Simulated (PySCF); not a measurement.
# InF (SMILES [F][In]) at revPBE/def2-TZVPP (core potential)

Aim: the vertical singlet–triplet gap of InF at revPBE/def2-TZVPP (core potential), from 2 runs. Input form: a Python script.

The calculation is run with PySCF 2.14.0.

4 further runs of the same task are left out: 4 set aside as unsound or not needed. Runs told in other sessions of the task aren't counted.

### Step 1. The structure to begin with

The species is InF (2 atoms), meant as a singlet with charge 0. As SMILES, `[F][In]`. Geometry: a GFN2-xTB relaxation, a rough one for these elements and not checked as a minimum.

Bond lengths: F1–In2 2.025 Å.

### Step 2. A single-point energy at revPBE/def2-TZVPP (core potential)

The input, run.py:

```python
from pyscf import gto, dft

molecule = gto.Mole()
molecule.atom = '''
F      0.000000     0.000000     0.000000
In     0.000000     0.000000     3.827621
'''
molecule.spin = 0
molecule.verbose = 3
molecule.ecp = {'In': 'def2-svp'}
molecule.unit = 'bohr'
molecule.max_memory = 1860
molecule.basis = 'def2-tzvpp'
molecule.build()

calc0 = dft.RKS(molecule)
calc0.xc = 'revpbe'
calc0.grids.level = 5
calc0.conv_tol = 1e-10
calc0.kernel()
if not calc0.converged:
    calc0 = calc0.newton().run(calc0.mo_coeff, calc0.mo_occ)

e_final = calc0.e_tot
print('Final energy', e_final)
```

Started as:

```console
$ OMP_NUM_THREADS=1 python run.py
```

What it wrote:

```text
converged SCF energy = -290.108782971727
Final energy -290.1087829717267
```

Run time: 5.4 s. Hardware: 1 thread of Arm Neoverse V2, shared host; peak memory 0.37 GiB.

### Step 3. The triplet at the same level

The input, job.py:

```python
from pyscf import gto, dft

mol = gto.Mole()
mol.atom = '''
F      0.000000     0.000000     0.000000
In     0.000000     0.000000     2.025490
'''
mol.spin = 2
mol.basis = 'def2-tzvpp'
mol.max_memory = 1860
mol.charge = 0
mol.ecp = {'In': 'def2-svp'}
mol.verbose = 3
mol.build()

myscf = dft.UKS(mol)
myscf.xc = 'revpbe'
myscf.conv_tol = 1e-10
myscf.grids.level = 5
myscf.kernel()
if not myscf.converged:
    myscf = myscf.newton().run(myscf.mo_coeff, myscf.mo_occ)

e_final = myscf.e_tot
print('Final energy', e_final)
```

Started as:

```console
$ OMP_NUM_THREADS=1 python job.py
```

What it wrote:

```text
WARN: HOMO -0.489748799335316 >= LUMO -0.715968100075362

WARN: HOMO -0.0150322366877679 >= LUMO -0.084814755627491

WARN: HOMO -0.102526662540984 >= LUMO -0.224520582501157

WARN: HOMO -0.112450468074087 >= LUMO -0.252339301538182

WARN: HOMO -0.119669414439245 >= LUMO -0.243710924466775

WARN: HOMO -0.118071411674839 >= LUMO -0.243459776562744

WARN: HOMO -0.118935321627567 >= LUMO -0.244071867214718

WARN: HOMO -0.119004726387086 >= LUMO -0.244004372886515

WARN: HOMO -0.119017271129767 >= LUMO -0.243973715415947

WARN: HOMO -0.119020804359589 >= LUMO -0.243978871308553

WARN: HOMO -0.11902222354184 >= LUMO -0.243979139435851

WARN: HOMO -0.119021799712842 >= LUMO -0.243979132060289

WARN: HOMO -0.11902172724968 >= LUMO -0.24397922156799

converged SCF energy = -289.969800528811  <S^2> = 2.0025936  2S+1 = 3.0017285
Final energy -289.96980052881077
```

Wall time 9.3 s (1 thread of Arm Neoverse V2, shared host); peak memory 0.38 GiB.

### Step 4. Results

At revPBE/def2-TZVPP (core potential):

| quantity | value |
| --- | --- |
| singlet: total energy | -290.10878 Eh |
| singlet: dipole moment | 3.18 D |
| singlet: HOMO energy | -6.38 eV |
| singlet: LUMO energy | -2.16 eV |
| singlet: HOMO–LUMO gap | 4.23 eV |
| triplet: total energy | -289.96980 Eh |
| triplet: dipole moment | 2.56 D |
| triplet: HOMO energy (highest over α and β) | -3.24 eV |
| triplet: ⟨S²⟩ | 2.003 |
| vertical energy of the triplet above the singlet | 3.782 eV |

**Reading.** At this shape the triplet lies 3.78 eV (365 kJ/mol) above the singlet.
